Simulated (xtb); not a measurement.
# GFN0-xTB run of C2H9GaSi (SMILES C[SiH](C)[GaH2]), part 2 of 2

xtb 6.7.1. The steps go on from the part before.

### 3 The triplet, same level

mol.coord reads:

```
$coord
     -2.050768584966      2.328029201971     -1.254437996049  c
     -0.362166011785     -0.844272940699     -0.813621582958  si
      3.196433945282     -0.401264445303     -1.334449000166  c
     -1.127901934744     -1.921908160528      3.572621724911  ga
     -1.577770135973      3.263368044616     -3.017514675802  h
     -1.557965806186      3.597207061793      0.290186343698  h
     -4.088913799420      2.060273907373     -1.205286219548  h
     -1.331255363015     -2.644482738801     -2.739913908095  h
      3.631127645730      0.370839854697     -3.186456191344  h
      3.974906622322      0.873998332639      0.081296017881  h
      4.177031728612     -2.198904215876     -1.156644669100  h
     -1.466144013791     -4.640619341505      4.946263644902  h
     -1.416614292064      0.157735439623      5.817975408930  h
$end
```

The run is started by

```bash
$ xtb mol.coord --grad --uhf 2 --gfn 0 --json -P 1 > mol.out
```

Standard output:

```text
* xtb version 6.7.1
   ID    Z sym.   atoms
    1    6 c      1, 3
    2   14 si     2
    3   31 ga     4
    4    1 h      5-13

           -------------------------------------------------
          |                Calculation Setup                |
           -------------------------------------------------

          program call               : xtb mol.coord --grad --uhf 2 --gfn 0 --json -P 1
          coordinate file            : mol.coord
          omp threads                :                     1

           -------------------------------------------------
          |                 G F N 0 - x T B                 |
           -------------------------------------------------

      * Hamiltonian:
        H0-scaling (s, p, d)           2.000000    2.486800    2.270000
        zeta-weighting                 1.000000
      * Dispersion:
        s8                             2.850000
        a1                             0.800000
        a2                             4.600000
        s9                             0.000000
      * Repulsion:
        kExp                           1.500000
        rExp                           1.000000
      * Coulomb:
        alpha                          0.000000
        third order                    atomic
        anisotropic                    false
      * Polar bond correction:
        rad-shift                      0.053700
        strength                      -0.012900
        en-exp                         3.484700
        en-scale                       0.509700

          ...................................................
          :                      SETUP                      :
          :.................................................:
          :  # basis functions                  46          :
          :  # atomic orbitals                  44          :
          :  # shells                           28          :
          :  # electrons                        24          :
          :  electronic temp.          300.0000000     K    :
          :  accuracy                    1.0000000          :
          :  -> integral cutoff          0.2500000E+02      :
          :  -> integral neglect         0.1000000E-07      :
          ...................................................
  Checking positiv definite overlap ...  done.

         #    Occupation            Energy/Eh            Energy/eV
      -------------------------------------------------------------
         1        2.0000           -0.6353336             -17.2883
       ...           ...                  ...                  ...
         7        2.0000           -0.5239826             -14.2583
         8        2.0000           -0.5096591             -13.8685
         9        2.0000           -0.4787794             -13.0282
        10        2.0000           -0.4547213             -12.3736
        11        2.0000           -0.4359096             -11.8617
        12        1.0000           -0.3800777             -10.3424
        13        0.6558           -0.2374059              -6.4601 (HOMO)
        14        0.3442           -0.2361811              -6.4268 (LUMO)
        15                         -0.2214337              -6.0255
        16                         -0.1674585              -4.5568
        17                         -0.1574680              -4.2849
        18                         -0.1488928              -4.0516
       ...                                ...                  ...
        44                          2.6038058              70.8532
      -------------------------------------------------------------
                  HL-Gap            0.0012248 Eh            0.0333 eV
             Fermi-level            0.0000000 Eh            0.0000 eV

 EHT (total)                   0 d,  0 h,  0 min,  0.003 sec
 EHT setup                      ...        0 min,  0.000 sec (  1.997%)
 Coordination number            ...        0 min,  0.000 sec (  1.269%)
 EEQ model density              ...        0 min,  0.000 sec (  1.024%)
 D4 Dispersion                  ...        0 min,  0.000 sec (  4.364%)
 Integral evaluation            ...        0 min,  0.001 sec ( 30.084%)
 Cholesky factorization         ...        0 min,  0.000 sec (  1.578%)
 Zeroth order Hamiltonian       ...        0 min,  0.000 sec (  9.326%)
 Gradient calculation           ...        0 min,  0.001 sec ( 47.324%)

         :::::::::::::::::::::::::::::::::::::::::::::::::::::
         ::                     SUMMARY                     ::
         :::::::::::::::::::::::::::::::::::::::::::::::::::::
         :: total energy             -12.160851567986 Eh    ::
         :: gradient norm              0.037952343619 Eh/a0 ::
         :: HOMO-LUMO gap              0.033328835754 eV    ::
         ::.................................................::
         :: H0 energy                -12.244840062709 Eh    ::
         :: repulsion energy           0.154619495311 Eh    ::
         :: electrostat energy        -0.067368788917 Eh    ::
         :: -> Gsolv                   0.000000000000 Eh    ::
         ::    -> Gsasa                0.000000000000 Eh    ::
         ::    -> Gshift               0.000000000000 Eh    ::
         :: dispersion energy         -0.003262211672 Eh    ::
         :: short-range corr.          0.000000000000 Eh    ::
         :: add. restraining           0.000000000000 Eh    ::
         :: total charge              -0.000000000000 e     ::
         :::::::::::::::::::::::::::::::::::::::::::::::::::::

           -------------------------------------------------
          |                Property Printout                |
           -------------------------------------------------

    * Orbital Energies and Occupations

         #    Occupation            Energy/Eh            Energy/eV
      -------------------------------------------------------------
         1        2.0000           -0.6353336             -17.2883
         2        2.0000           -0.6189369             -16.8421
         3        2.0000           -0.5722024             -15.5704
         4        2.0000           -0.5295560             -14.4100
         5        2.0000           -0.5286815             -14.3862
         6        2.0000           -0.5255150             -14.3000
         7        2.0000           -0.5239826             -14.2583
         8        2.0000           -0.5096591             -13.8685
         9        2.0000           -0.4787794             -13.0282
        10        2.0000           -0.4547213             -12.3736
        11        2.0000           -0.4359096             -11.8617
        12        1.0000           -0.3800777             -10.3424
        13        0.6558           -0.2374059              -6.4601 (HOMO)
        14        0.3442           -0.2361811              -6.4268 (LUMO)
        15                         -0.2214337              -6.0255
        16                         -0.1674585              -4.5568
        17                         -0.1574680              -4.2849
        18                         -0.1488928              -4.0516
        19                         -0.1382157              -3.7610
        20                         -0.1218690              -3.3162
        21                         -0.1081086              -2.9418
        22                         -0.1024579              -2.7880
        23                         -0.0973466              -2.6489
        24                         -0.0887933              -2.4162
       ...                                ...                  ...
        44                          2.6038058              70.8532
      -------------------------------------------------------------
                  HL-Gap            0.0012248 Eh            0.0333 eV
             Fermi-level            0.0000000 Eh            0.0000 eV

     #   Z          covCN         q      C6AA      α(0)
     1   6 c        3.646    -0.697    43.666     9.599
     2  14 si       3.578     0.480   139.129    21.888
     3   6 c        3.646    -0.696    43.616     9.594
     4  31 ga       2.677     0.294   246.482    34.380
     5   1 h        0.925     0.172     1.251     1.749
     6   1 h        0.925     0.149     1.399     1.850
     7   1 h        0.925     0.146     1.418     1.862
     8   1 h        0.911    -0.128     6.657     4.036
     9   1 h        0.925     0.171     1.260     1.755
    10   1 h        0.925     0.151     1.388     1.842
    11   1 h        0.925     0.146     1.420     1.863
    12   1 h        0.879    -0.097     5.466     3.660
    13   1 h        0.876    -0.091     5.290     3.601

 Mol. C6AA /au·bohr⁶  :       2955.694525
 Mol. C8AA /au·bohr⁸  :     146652.998442
 Mol. α(0) /au        :         97.680890

Wiberg/Mayer (AO) data.
largest (>0.10) Wiberg bond orders for each atom

 ---------------------------------------------------------------------------
     #   Z sym  total        # sym  WBO       # sym  WBO       # sym  WBO
 ---------------------------------------------------------------------------
     1   6 c    3.904 --     7 h    0.951     5 h    0.950     6 h    0.948
                             2 si   0.923
     2  14 si   3.404 --     1 c    0.923     3 c    0.880     8 h    0.835
                             4 ga   0.550
     3   6 c    3.860 --     9 h    0.951    11 h    0.950    10 h    0.948
                             2 si   0.880
     4  31 ga   2.391 --    12 h    0.816    13 h    0.811     2 si   0.550
     5   1 h    0.985 --     1 c    0.950
     6   1 h    0.981 --     1 c    0.948
     7   1 h    0.989 --     1 c    0.951
     8   1 h    0.933 --     2 si   0.835
     9   1 h    0.981 --     3 c    0.951
    10   1 h    0.991 --     3 c    0.948
    11   1 h    0.985 --     3 c    0.950
    12   1 h    0.844 --     4 ga   0.816
    13   1 h    0.838 --     4 ga   0.811
 ---------------------------------------------------------------------------

Topologies differ in total number of bonds
Writing topology from bond orders to xtbtopo.mol

 dipole moment from electron density (au)
     X       Y       Z
   0.1258   0.3368  -1.2333  total (Debye):    3.265

           -------------------------------------------------
          | TOTAL ENERGY              -12.160851567986 Eh   |
          | GRADIENT NORM               0.037952343619 Eh/α |
          | HOMO-LUMO GAP               0.033328835754 eV   |
           -------------------------------------------------

------------------------------------------------------------------------
------------------------------------------------------------------------
 total:
 * wall-time:     0 d,  0 h,  0 min,  0.011 sec
 *  cpu-time:     0 d,  0 h,  0 min,  0.011 sec
 * ratio c/w:     0.999 speedup
 SCF:
 * wall-time:     0 d,  0 h,  0 min,  0.003 sec
 *  cpu-time:     0 d,  0 h,  0 min,  0.003 sec
 * ratio c/w:     1.000 speedup
```

Standard error:

```text
normal termination of xtb
```

Run time: 0.03 s. Hardware: 1 thread of Intel Xeon 6975P-C (Granite Rapids), shared host.

### 4 Results

This closing draws on all 2 parts.

Level: GFN0-xTB.

```
                                        quantity         value
                           singlet: total energy  -12.30272 Eh
                          singlet: dipole moment        2.70 D
                            singlet: HOMO energy     -10.34 eV
                            singlet: LUMO energy      -6.46 eV
                          singlet: HOMO–LUMO gap       3.88 eV
                      singlet: dispersion energy  -8.56 kJ/mol
               singlet: largest force on an atom    0.968 eV/Å
         singlet: mean polarisability (D4 model)    97.7 bohr³
                           triplet: total energy  -12.16085 Eh
                          triplet: dipole moment        3.27 D
            triplet: HOMO energy (partly filled)      -6.46 eV
                            triplet: LUMO energy      -6.43 eV
                      triplet: dispersion energy  -8.56 kJ/mol
               triplet: largest force on an atom    1.488 eV/Å
         triplet: mean polarisability (D4 model)    97.7 bohr³
vertical energy of the triplet above the singlet      3.860 eV
```

The method runs without spin polarisation, so open shells lack the exchange term that lowers high spin: such gaps come out too high and can have the wrong sign. The largest force (singlet) is 0.97 eV/Å: the shape isn't a stationary point for this species at this level. At this shape the triplet lies 3.86 eV (89 kcal/mol) above the singlet.
